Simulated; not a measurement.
# Zr3Ti2C5: further runs on a relaxed guess, part 2 of 3

This session takes a relaxed cell of Zr3Ti2C5 and sets out to compute bands, density of states and charges, tighten the relaxation and test it by its phonons.

DFT PBE, scalar-relativistic, plane waves, PAW. The steps go on from the part before.

## (4) A stricter relaxation, on the response runs' mesh and smearing

Contents of input.yaml:

```yaml
crystal:
  lattice:
    - [-1.6236683554, 1.6236683554, 11.3864470765]
    - [1.6236683554, -1.6236683554, 11.3864470765]
    - [1.6236683554, 1.6236683554, -11.3864470765]
  atoms:
    - { symbol: Zr, position: [0.1048847038, 0.1048847038, 0.0] }
    - { symbol: Zr, position: [0.8951152962, 0.8951152962, 0.0] }
    - { symbol: Zr, position: [0.5, 0.5, 0.0] }
    - { symbol: Ti, position: [0.7036358262, 0.7036358262, 0.0] }
    - { symbol: Ti, position: [0.2963641738, 0.2963641738, 0.0] }
    - { symbol: C, position: [0.0, 0.0, 0.0] }
    - { symbol: C, position: [0.6052948188, 0.6052948188, 0.0] }
    - { symbol: C, position: [0.2046286502, 0.2046286502, 0.0] }
    - { symbol: C, position: [0.7953713498, 0.7953713498, 0.0] }
    - { symbol: C, position: [0.3947051812, 0.3947051812, 0.0] }
basis:
  ecutwfc: 420
kpoints:
  mp_grid: { grid: [16, 16, 16] }
hamiltonian:
  xc: pbe
scf:
  occupations: { method: fermi_dirac, width: 0.15 }
output:
  forces: true
  stress: true
  eigenvalues: true
relax:
  adjacent_minimum: "off"
  f_tol: 0.001
  max_steps: 60
  cell: { stress_tol: 0.01 }
```

Launch:

```
> dft run input.yaml --threads 4 --pin off --max-ram 8192MiB --backend cpu --events-out ev --progress --plain --runs-dir out
```

The program printed:

```text
Warning: RAYON_NUM_THREADS=4 ignored (pool sized by the plan → 4); use --threads N
basis.fft_grid_basis auto: the FFT boxes are laid along the combinations [[1, 0, 1], [0, 1, 1], [0, 0, 1]] of the cell's own vectors, 3.247, 3.247 and 11.616 Å long. The dense box has 24×24×80 points. Along the cell's own vectors, as sized, it would have 80×80×80, 11.11 times as many. Of the 16 symmetry operations that the crystal satisfies within crystal.symmetry.tolerance (time reversal apart; of a slab, those that keep its plane) the dense box along the cell's own vectors carries 16, and the one as laid loses 12 of those. basis.fft_grid_basis: typed keeps the cell's own vectors: state it where this run's energies or levels are differenced outside the engine with another run's, or held beside a run that keeps those vectors.
band count auto-derived: 52 (N_el = 80.0; filled up to band 40; 50 by the electrons, moments and atoms)
Engine: dft, x86_64-unknown-linux-gnu
Pseudopotentials: kind: paw
Pseudopotential: Zr, paw, valence charge 12, recommended cutoff 420 eV (normal), Zr.paw
Pseudopotential: Ti, paw, valence charge 12, recommended cutoff 420 eV (normal), Ti.paw
Pseudopotential: C, paw, valence charge 4, recommended cutoff 420 eV (normal), C.paw
Functional definition: PBE
  parameter kappa = 0.804
  parameter beta = 0.06672455060314922
  exchange = pbe_x(kappa = kappa, mu = beta*pi^2/3)
  correlation = pbe_c(beta = beta)
Crystal: 10 atoms, lattice volume = 120.072 Å³
Basis set: ecut = 420 eV, 2339 PW (Γ), FFT grids on a1+a3, a2+a3, a3, exchange–correlation on 48×48×160 points (8 copies of the dense FFT grid, shifted against one another)
Bands: 52, of which v1, the nominal top of the filled ones, is band 40 counted from 1 (39 counted from 0)
Symmetry: 16 space group operations
Space group: I4/mmm (ITA 139), of the structure as read, at distance tolerance 4.9e-5 Å
k-points: 349 of 4096
Non-local potential: Zr, projectors of the file, l = 0: 3, l = 1: 2, l = 2: 2, l = 3: 2
Non-local potential: Ti, projectors of the file, l = 0: 3, l = 1: 2, l = 2: 3, l = 3: 1
Non-local potential: C, projectors of the file, l = 0: 2, l = 1: 2, l = 2: 1
PAW form: soft (Blöchl's): semilocal exchange-correlation on the pseudo side does not see the compensation charge
PAW one-centre angular grid: Zr, 590 points (default); XC on 64 Gauss nodes
PAW one-centre angular grid: Ti, 590 points (default); XC on 64 Gauss nodes
PAW one-centre angular grid: C, 110 points (default); XC on 64 Gauss nodes
Initial density: superposition of atomic densities (neutral atoms: chi_scale 0, normalization atom), corrected by the library's trained network
Initial wavefunctions: pseudopotential atomic-orbital guess
Functional: x = pbe(κ = 0.804, μ = 0.2195149727645171), c = pbe(β = 0.06672455060314922)
SCF iter   1: F=—  HF=-18813.427278 eV  |F-HF|=—  |Δ(HF+E_count)|=         —  Δρ=4.28e-3  dr2=1.43e-1  ethr=1.77e-3  ⟨swp⟩=4.1  Hψ=65921  notcnv=0
preconditioner: auto → Kerker (q_TF=auto, 2.550 Å⁻¹)  [metal: Δε(μ)=0.007 eV  Ē_g=6.937 eV  σ=0.150 eV  W_gap=0.01  n_scr=32 (ndim 8)  ℏωp=21.4 eV  f_vac=0.000  D(μ)=1.69/eV (n_scr^D=4)]
SCF iter   2: F=—  HF=-18813.421230 eV  |F-HF|=—  |Δ(HF+E_count)|=   6.05e-3  Δρ=2.33e-3  dr2=6.50e-2  ethr=1.78e-4  ⟨swp⟩=1.0  Hψ=20940  notcnv=0
SCF iter   3: F=—  HF=-18813.417145 eV  |F-HF|=—  |Δ(HF+E_count)|=   4.08e-3  Δρ=5.18e-4  dr2=4.62e-3  ethr=8.12e-5  ⟨swp⟩=1.0  Hψ=18195  notcnv=0
SCF iter   4: F=—  HF=-18813.416782 eV  |F-HF|=—  |Δ(HF+E_count)|=   3.63e-4  Δρ=2.55e-4  dr2=3.60e-4  ethr=5.78e-6  ⟨swp⟩=1.1  Hψ=18209  notcnv=0
SCF iter   5: F=—  HF=-18813.416739 eV  |F-HF|=—  |Δ(HF+E_count)|=   4.29e-5  Δρ=7.95e-5  dr2=1.70e-5  ethr=4.50e-7  ⟨swp⟩=2.0  Hψ=21117  notcnv=0
SCF iter   6: F=—  HF=-18813.416760 eV  |F-HF|=—  |Δ(HF+E_count)|=   2.12e-5  Δρ=2.58e-5  dr2=1.47e-6  ethr=2.12e-8  ⟨swp⟩=2.0  Hψ=24816  notcnv=0
SCF iter   7: F=-18813.416760 eV  HF=-18813.416760 eV  |F-HF|=1.25e-8  |Δ(HF+E_count)|=   1.76e-8  Δρ=4.75e-6  dr2=3.08e-8  ethr=1.25e-10  ⟨swp⟩=4.0  Hψ=73660  notcnv=0
the search or the solves at the SCF's close seem to have found levels that the self-consistency loop had missed (the run counts 1). By its estimate they hold under 1e-12 electrons; where the run keeps them, the occupations were computed again with them
SCF 1 converged in 7 iterations: F = -18813.416760 eV  dr2 = 3.08e-8
relax step   1: F+E_penalty+E_count = -18813.41676035 eV  Δ(F+E_penalty+E_count) = +0.000e0 eV  max|allowed force component| = 5.105e-3 eV/Å  Δτ_max = 0.0000 Å  P = +0.063 GPa  Ω = 120.072 Å³  (7 SCF iters, dr2 threshold 1.00e-7 eV, accepted)
Crystal: 10 atoms, lattice volume = 120.122 Å³
Initial density: handed on by an earlier stage of this run
Initial wavefunctions: those handed on with the density
iter 1 solved again at ethr=8.65e-8 eV; its pass at ethr=3.10e-3 eV (dr2=6.92e-5 eV) is discarded
SCF iter   1: F=—  HF=-18813.416683 eV  |F-HF|=—  |Δ(HF+E_count)|=         —  Δρ=1.18e-4  dr2=6.59e-5  ethr=8.65e-8  ⟨swp⟩=1.4  Hψ=63118  notcnv=0
preconditioner: auto → Kerker (q_TF=auto, 2.550 Å⁻¹)  [metal: Δε(μ)=0.004 eV  Ē_g=6.971 eV  σ=0.150 eV  W_gap=0.01  n_scr=32 (ndim 8)  ℏωp=21.4 eV  f_vac=0.000  D(μ)=1.66/eV (n_scr^D=4)]
SCF iter   2: F=—  HF=-18813.416706 eV  |F-HF|=—  |Δ(HF+E_count)|=   2.25e-5  Δρ=5.90e-5  dr2=2.80e-5  ethr=8.24e-8  ⟨swp⟩=1.0  Hψ=18148  notcnv=0
SCF iter   3: F=—  HF=-18813.416701 eV  |F-HF|=—  |Δ(HF+E_count)|=   4.74e-6  Δρ=1.11e-5  dr2=2.40e-6  ethr=3.50e-8  ⟨swp⟩=1.1  Hψ=18195  notcnv=0
SCF iter   4: F=—  HF=-18813.416701 eV  |F-HF|=—  |Δ(HF+E_count)|=   4.06e-7  Δρ=4.36e-6  dr2=1.52e-7  ethr=3.00e-9  ⟨swp⟩=1.8  Hψ=18846  notcnv=0
iter 5 did not close the SCF: its close was put off for the readings that it lacked (scf_convergence_deferred on its scf_iter line)
SCF iter   5: F=-18813.416701 eV  HF=-18813.416701 eV  |F-HF|=6.77e-9  |Δ(HF+E_count)|=   1.53e-8  Δρ=2.11e-6  dr2=9.18e-9  ethr=1.90e-10  ⟨swp⟩=2.0  Hψ=23050  notcnv=0
SCF iter   6: F=-18813.416701 eV  HF=-18813.416701 eV  |F-HF|=2.62e-10  |Δ(HF+E_count)|=   1.67e-9  Δρ=4.26e-7  dr2=4.21e-10  ethr=1.15e-11  ⟨swp⟩=2.0  Hψ=56282  notcnv=0
SCF 2 converged in 6 iterations: F = -18813.416701 eV  dr2 = 4.21e-10
relax step   2: F+E_penalty+E_count = -18813.41670069 eV  Δ(F+E_penalty+E_count) = +5.966e-5 eV  max|allowed force component| = 6.072e-3 eV/Å  Δτ_max = 0.0005 Å  P = -0.031 GPa  Ω = 120.122 Å³  energy of the carried Pulay correction = -6.615e-5 eV  (6 SCF iters, dr2 threshold 1.71e-8 eV, accepted)
Crystal: 10 atoms, lattice volume = 120.108 Å³
iter 1 solved again at ethr=1.66e-8 eV; its pass at ethr=3.10e-3 eV (dr2=1.33e-5 eV) is discarded
SCF iter   1: F=—  HF=-18813.416701 eV  |F-HF|=—  |Δ(HF+E_count)|=         —  Δρ=4.94e-5  dr2=1.25e-5  ethr=1.66e-8  ⟨swp⟩=1.2  Hψ=62990  notcnv=0
preconditioner: auto → Kerker (q_TF=auto, 2.550 Å⁻¹)  [metal: Δε(μ)=0.005 eV  Ē_g=6.973 eV  σ=0.150 eV  W_gap=0.01  n_scr=32 (ndim 8)  ℏωp=21.4 eV  f_vac=0.000  D(μ)=1.66/eV (n_scr^D=4)]
SCF iter   2: F=—  HF=-18813.416724 eV  |F-HF|=—  |Δ(HF+E_count)|=   2.31e-5  Δρ=2.66e-5  dr2=5.77e-6  ethr=1.56e-8  ⟨swp⟩=1.0  Hψ=18148  notcnv=0
SCF iter   3: F=—  HF=-18813.416724 eV  |F-HF|=—  |Δ(HF+E_count)|=   4.01e-7  Δρ=6.06e-6  dr2=3.80e-7  ethr=7.21e-9  ⟨swp⟩=1.2  Hψ=18291  notcnv=0
SCF iter   4: F=—  HF=-18813.416724 eV  |F-HF|=—  |Δ(HF+E_count)|=   4.04e-8  Δρ=2.79e-6  dr2=4.89e-8  ethr=4.75e-10  ⟨swp⟩=2.0  Hψ=20692  notcnv=0
SCF iter   5: F=—  HF=-18813.416724 eV  |F-HF|=—  |Δ(HF+E_count)|=   4.55e-9  Δρ=8.73e-7  dr2=3.29e-9  ethr=6.11e-11  ⟨swp⟩=1.9  Hψ=20295  notcnv=0
SCF iter   6: F=-18813.416724 eV  HF=-18813.416724 eV  |F-HF|=1.53e-10  |Δ(HF+E_count)|=  3.86e-10  Δρ=2.25e-7  dr2=1.95e-10  ethr=4.02e-12  ⟨swp⟩=3.9  Hψ=49385  notcnv=0
SCF 3 converged in 6 iterations: F = -18813.416724 eV  dr2 = 1.95e-10
relax step   3: F+E_penalty+E_count = -18813.41672369 eV  Δ(F+E_penalty+E_count) = -2.300e-5 eV  max|allowed force component| = 7.910e-4 eV/Å  Δτ_max = 0.0003 Å  P = -0.005 GPa  Ω = 120.108 Å³  energy of the carried Pulay correction = -4.815e-5 eV  (6 SCF iters, dr2 threshold 3.22e-9 eV, accepted)
Crystal: 10 atoms, lattice volume = 120.106 Å³
iter 1 solved again at ethr=2.29e-10 eV; its pass at ethr=3.10e-3 eV (dr2=1.83e-7 eV) is discarded
SCF iter   1: F=—  HF=-18813.416704 eV  |F-HF|=—  |Δ(HF+E_count)|=         —  Δρ=7.01e-6  dr2=1.71e-7  ethr=2.29e-10  ⟨swp⟩=2.1  Hψ=73211  notcnv=0
SCF iter   2: F=—  HF=-18813.416727 eV  |F-HF|=—  |Δ(HF+E_count)|=   2.36e-5  Δρ=4.02e-6  dr2=8.35e-8  ethr=2.13e-10  ⟨swp⟩=2.0  Hψ=32250  notcnv=0
SCF iter   3: F=—  HF=-18813.416727 eV  |F-HF|=—  |Δ(HF+E_count)|=   9.48e-9  Δρ=1.85e-6  dr2=9.93e-9  ethr=1.04e-10  ⟨swp⟩=2.2  Hψ=21874  notcnv=0
SCF iter   4: F=—  HF=-18813.416727 eV  |F-HF|=—  |Δ(HF+E_count)|=  2.47e-10  Δρ=9.43e-7  dr2=2.96e-9  ethr=1.24e-11  ⟨swp⟩=1.2  Hψ=18244  notcnv=0
iter 5 did not close the SCF: its close was put off for the readings that it lacked (scf_convergence_deferred on its scf_iter line)
SCF iter   5: F=-18813.416727 eV  HF=-18813.416727 eV  |F-HF|=1.53e-10  |Δ(HF+E_count)|=  2.18e-11  Δρ=2.20e-7  dr2=1.77e-10  ethr=3.70e-12  ⟨swp⟩=1.3  Hψ=18375  notcnv=0
SCF iter   6: F=-18813.416727 eV  HF=-18813.416727 eV  |F-HF|=7.28e-12  |Δ(HF+E_count)|=  2.55e-11  Δρ=1.12e-7  dr2=1.52e-11  ethr=1.00e-12  ⟨swp⟩=2.7  Hψ=52392  notcnv=0
SCF 4 converged in 6 iterations: F = -18813.416727 eV  dr2 = 1.52e-11
relax step   4: F+E_penalty+E_count = -18813.41672721 eV  Δ(F+E_penalty+E_count) = -3.519e-6 eV  max|allowed force component| = 3.724e-4 eV/Å  Δτ_max = 0.0000 Å  P = -0.000 GPa  Ω = 120.106 Å³  energy of the carried Pulay correction = -4.480e-5 eV  (6 SCF iters, dr2 threshold 3.12e-10 eV, accepted)
Initial wavefunctions: pseudopotential atomic-orbital guess (no wavefunctions were taken with the density)
iter 1 solved again at ethr=2.55e-8 eV; its pass at ethr=3.10e-3 eV (dr2=2.04e-5 eV) is discarded
SCF iter   1: F=—  HF=-18813.416742 eV  |F-HF|=—  |Δ(HF+E_count)|=         —  Δρ=2.88e-6  dr2=3.31e-9  ethr=2.55e-8  ⟨swp⟩=3.2  Hψ=116822  notcnv=0
SCF iter   2: F=—  HF=-18813.416766 eV  |F-HF|=—  |Δ(HF+E_count)|=   2.39e-5  Δρ=1.48e-6  dr2=1.13e-9  ethr=4.14e-12  ⟨swp⟩=3.1  Hψ=46699  notcnv=0
SCF iter   3: F=—  HF=-18813.416766 eV  |F-HF|=—  |Δ(HF+E_count)|=  3.46e-10  Δρ=1.04e-6  dr2=5.02e-10  ethr=1.41e-12  ⟨swp⟩=1.0  Hψ=18148  notcnv=0
SCF iter   4: F=—  HF=-18813.416766 eV  |F-HF|=—  |Δ(HF+E_count)|=  3.86e-10  Δρ=1.17e-7  dr2=8.00e-12  ethr=1.00e-12  ⟨swp⟩=2.3  Hψ=24010  notcnv=0
iter 5 did not close the SCF: its close was put off for the readings that it lacked (scf_convergence_deferred on its scf_iter line)
SCF iter   5: F=-18813.416766 eV  HF=-18813.416766 eV  |F-HF|=0.00e0  |Δ(HF+E_count)|=  7.28e-12  Δρ=2.96e-8  dr2=9.42e-13  ethr=1.00e-12  ⟨swp⟩=1.0  Hψ=18148  notcnv=0
iter 6 did not close the SCF: its close was put off for the readings that it lacked (scf_convergence_deferred on its scf_iter line)
SCF iter   6: F=-18813.416766 eV  HF=-18813.416766 eV  |F-HF|=0.00e0  |Δ(HF+E_count)|=  3.64e-12  Δρ=1.79e-8  dr2=2.56e-13  ethr=1.00e-12  ⟨swp⟩=1.0  Hψ=18148  notcnv=0
iter 7 did not close the SCF: its close was put off for the readings that it lacked (scf_convergence_deferred on its scf_iter line)
SCF iter   7: F=-18813.416766 eV  HF=-18813.416766 eV  |F-HF|=3.64e-12  |Δ(HF+E_count)|=  7.28e-12  Δρ=8.41e-9  dr2=4.63e-14  ethr=1.00e-12  ⟨swp⟩=1.0  Hψ=18148  notcnv=0
iter 8 did not close the SCF: its close was put off for the readings that it lacked (scf_convergence_deferred on its scf_iter line)
SCF iter   8: F=-18813.416766 eV  HF=-18813.416766 eV  |F-HF|=0.00e0  |Δ(HF+E_count)|=  7.28e-12  Δρ=2.27e-9  dr2=3.48e-15  ethr=1.00e-12  ⟨swp⟩=1.0  Hψ=18148  notcnv=0
SCF iter   9: F=-18813.416766 eV  HF=-18813.416766 eV  |F-HF|=0.00e0  |Δ(HF+E_count)|=    0.00e0  Δρ=3.54e-10  dr2=1.44e-16  ethr=1.00e-12  ⟨swp⟩=2.0  Hψ=41242  notcnv=0
SCF 5 converged in 9 iterations: F = -18813.416766 eV  dr2 = 1.44e-16
relax step   5: F+E_penalty+E_count = -18813.41676591 eV  Δ(F+E_penalty+E_count) = -3.871e-5 eV  max|allowed force component| = 3.730e-4 eV/Å  Δτ_max = 0.0000 Å  P = +0.000 GPa  Ω = 120.106 Å³  stress off target by 3.83e-3 GPa  SCF on the basis re-selected at this cell (its energy is not comparable with the rows above)  (9 SCF iters)
basis re-selected at this cell: Δ(F+E_penalty+E_count) = -3.871e-5 eV, ΔP = +0.000 GPa vs the last step (what re-selecting the basis moved, of the pressure what is left beyond the Pulay correction that the steps carried, after the strain that the cell walked since its last selection, with what the two solves' SCF thresholds leave and, on support functions, any second-order correction that the steps lacked; it is no measure of the basis error at this ecutwfc). This SCF's stress stands 3.83e-3 GPa from its target on what of the cell is left free (relax.cell.stress_tol is 1.00e-2 GPa) and its largest allowed force component is 3.73e-4 eV/Å (relax.f_tol is 1.00e-3 eV/Å): within both
SCF converged after 9 iterations
Free energy (F): -18813.416766 eV
Harris-Foulkes:  -18813.416766 eV  (|F-HF|=0.00e0)
Internal energy: -18813.289739 eV  (E = F + TS)
E sigma→0 (E₀):  -18813.353253 eV
Entropy (-TS):   -0.127027 eV (-12.703 meV/atom)
Fermi energy:    14.571365 eV
--- Per-component energies (eV) ---
  E_band       = -385.729782
  E_kinetic    = 1990.010989
  E_local      = -3496.310729  (includes V_loc(G=0)·N_el)
  E_nonlocal   = 377.650542
  E_hartree    = 1237.100952
  E_xc         = -928.344988
  E_vxc        = -1125.429346  (∫ρ·V_xc dr)
  E_paw        = -11445.997777  (= ΣΔE_a)
  E_vpaw       = -605.853506  (= ΣTr[D̂ρ^β])
  E_aug_tail   = 0.000365  (compensation charges beyond the density's cutoff)
  E_ewald      = -6547.399093
  E_smearing   = -0.127027  (= −TS)
  E_closure    = 0.000000  (closes the sum)
  Σ components = -18813.416766   (vs F -18813.416766, Δ=0.00e0)
--- Forces (eV/Å), atoms counted from 1 ---
  atom   1  Zr    -0.00000000     0.00000000    -0.00019286
  atom   2  Zr     0.00000000     0.00000000     0.00019286
  atom   3  Zr     0.00000000    -0.00000000     0.00000000
  atom   4  Ti     0.00000000    -0.00000000     0.00029873
  atom   5  Ti    -0.00000000     0.00000000    -0.00029873
  atom   6  C      0.00000000     0.00000000     0.00000000
  atom   7  C      0.00000000    -0.00000000    -0.00037300
  atom   8  C      0.00000000     0.00000000     0.00033315
  atom   9  C      0.00000000     0.00000000    -0.00033315
  atom  10  C     -0.00000000    -0.00000000     0.00037300
  max |Σ_I F_I| component: 9.05e-19 eV/Å
--- Stress (GPa, compression-positive) ---
       -0.001720       0.000000       0.000000
        0.000000      -0.001720      -0.000000
        0.000000      -0.000000       0.003832
  P = ⅓ Tr σ = 0.0001 GPa (0.001 kbar)
--- Band table (eV; the first three rows and the last of 349) ---
  k-point 0: bands = ["-42.2589", "-42.2213", "-33.3750", "-33.2730", "-33.2478", "-18.5283", "-18.4925", "-18.4925", "-18.4155", "-18.4155", "-18.3682", "-11.7998", "-11.4966", "-11.3165", "-11.3165", "-11.2316", "-11.1828", "-11.1828", "-11.1096", "-11.1096", "2.9121", "3.9131", "3.9326", "4.3485", "4.7939", "11.4955", "11.6807", "11.7813", "11.8122", "12.9757", "13.1747", "13.8558", "13.8558", "14.1322", "14.1322", "14.3890", "14.4008", "14.4553", "14.4553", "14.6227", "14.6227", "15.4890", "15.5094", "15.5094", "15.6920", "15.7114", "15.7114", "16.0321", "16.6034", "16.6291", "17.9121", "17.9121"]
  k-point 1: bands = ["-42.2573", "-42.2212", "-33.3700", "-33.2695", "-33.2458", "-18.5293", "-18.4980", "-18.4977", "-18.4192", "-18.4191", "-18.3658", "-11.7903", "-11.5167", "-11.3371", "-11.3095", "-11.2730", "-11.2010", "-11.1640", "-11.1364", "-11.1254", "3.0232", "4.0293", "4.0403", "4.4536", "4.8601", "11.4734", "11.6101", "11.7163", "11.7413", "12.7867", "12.8233", "13.5258", "13.5307", "13.5923", "13.6975", "13.9411", "14.0639", "14.5588", "14.6190", "14.8621", "14.9747", "15.0028", "15.0653", "15.1709", "15.4660", "16.2614", "16.3326", "16.3481", "16.8841", "17.0007", "17.9156", "17.9391"]
  k-point 2: bands = ["-42.2529", "-42.2208", "-33.3560", "-33.2595", "-33.2400", "-18.5340", "-18.5124", "-18.5109", "-18.4297", "-18.4274", "-18.3619", "-11.7651", "-11.5636", "-11.3953", "-11.3403", "-11.3061", "-11.2527", "-11.2025", "-11.1701", "-11.1575", "3.3287", "4.3397", "4.3458", "4.7312", "5.0344", "11.3768", "11.4009", "11.5174", "11.5433", "12.3225", "12.4940", "12.8066", "12.8481", "13.0311", "13.0508", "13.0511", "13.0688", "13.1748", "14.5385", "14.5595", "14.9111", "15.4149", "15.6350", "16.0216", "16.0992", "16.5003", "16.7579", "17.2091", "17.3427", "17.5374", "17.9377", "17.9461"]
  k-point 348: bands = ["-42.2589", "-42.2213", "-33.3750", "-33.2730", "-33.2478", "-18.5283", "-18.4925", "-18.4925", "-18.4155", "-18.4155", "-18.3682", "-11.8002", "-11.4954", "-11.3165", "-11.3165", "-11.2323", "-11.1828", "-11.1828", "-11.1096", "-11.1096", "3.1099", "3.3352", "4.3013", "4.3930", "4.7899", "11.0284", "11.1088", "12.1088", "12.8670", "13.5885", "13.6495", "13.6676", "13.7162", "13.8495", "13.8495", "14.1463", "14.1463", "14.6243", "14.6243", "14.6777", "14.6777", "14.8238", "14.8238", "15.0991", "15.2035", "16.0329", "16.5768", "16.5768", "16.6005", "17.2615", "17.2615", "17.8720"]
--- Relaxed structure (4 steps of the walk, 4 accepted, 1 SCFs on fresh bases) ---
  F+E_penalty+E_count = -18813.41676591 eV   max|allowed force component| = 3.730e-4 eV/Å   (the final SCF, on the basis selected at the relaxed cell)
  cell:  # Å, volume = 120.1059 Å³
    - [-1.6239014340859268, 1.6239014340859268, 11.38636648038848]
    - [1.6239014340859268, -1.6239014340859268, 11.38636648038848]
    - [1.6239014340859268, 1.6239014340859268, -11.38636648038848]
  atoms:
    - { symbol: Zr, position: [0.10488567034461276, 0.10488567034461276, -7.778746107255568e-37] }
    - { symbol: Zr, position: [0.8951143296553874, 0.8951143296553874, -4.5699614950428456e-36] }
    - { symbol: Zr, position: [0.5, 0.5, -3.673002748191404e-36] }
    - { symbol: Ti, position: [0.703632282102494, 0.703632282102494, -3.999490809984804e-36] }
    - { symbol: Ti, position: [0.29636771789750627, 0.29636771789750627, -5.085349721920357e-37] }
    - { symbol: C, position: [1.7853497757047365e-22, 1.7853497757047233e-22, -7.370059563932846e-37] }
    - { symbol: C, position: [0.605276881333387, 0.605276881333387, -2.9918316438135407e-36] }
    - { symbol: C, position: [0.2046346930200924, 0.2046346930200924, 3.360591215224748e-37] }
    - { symbol: C, position: [0.7953653069799078, 0.7953653069799078, -3.121025791502834e-36] }
    - { symbol: C, position: [0.39472311866661314, 0.39472311866661314, -2.211209578577006e-36] }
```

It took 82 s on 4 threads of Intel Xeon 6975P-C (Granite Rapids), shared host; peak memory 1.7 GiB.

Step by step:

| step | E - E(step 1) (eV/cell) | largest force component (eV/Å) | pressure (GPa) | volume (Å³) |
| --- | --- | --- | --- | --- |
| 1 | 0.0000 | 0.0051 | 0.06 | 120.07 |
| 2 | 0.0001 | 0.0061 | -0.03 | 120.12 |
| 3 | 0.0000 | 0.0008 | -0.01 | 120.11 |
| 4 | 0.0000 | 0.0004 | 0.00 | 120.11 |
| 5 | 0.0000 | 0.0004 | 0.00 | 120.11 |

Step 1 is the start. Step 5 repeats the geometry before it on a plane-wave basis chosen anew for that cell, so its energy need not be comparable with the rows above.

Lengths and angles in the start's conventional setting:

|  | before | after | change |
| --- | --- | --- | --- |
| a (Å) | 3.247 | 3.248 | 0.0 % |
| b (Å) | 3.247 | 3.248 | 0.0 % |
| c (Å) | 22.773 | 22.773 | 0.0 % |
| volume (Å³/atom) | 12.01 | 12.01 | 0.0 % |
| shortest distance (Å) | 2.089 | 2.089 | 0.0 % |
| space group (0.01 Å) | I4/mmm | I4/mmm | same |

The run keeps the 16 symmetry operations of the start, so it could not have lowered the symmetry.

[end of part 2 of 3]
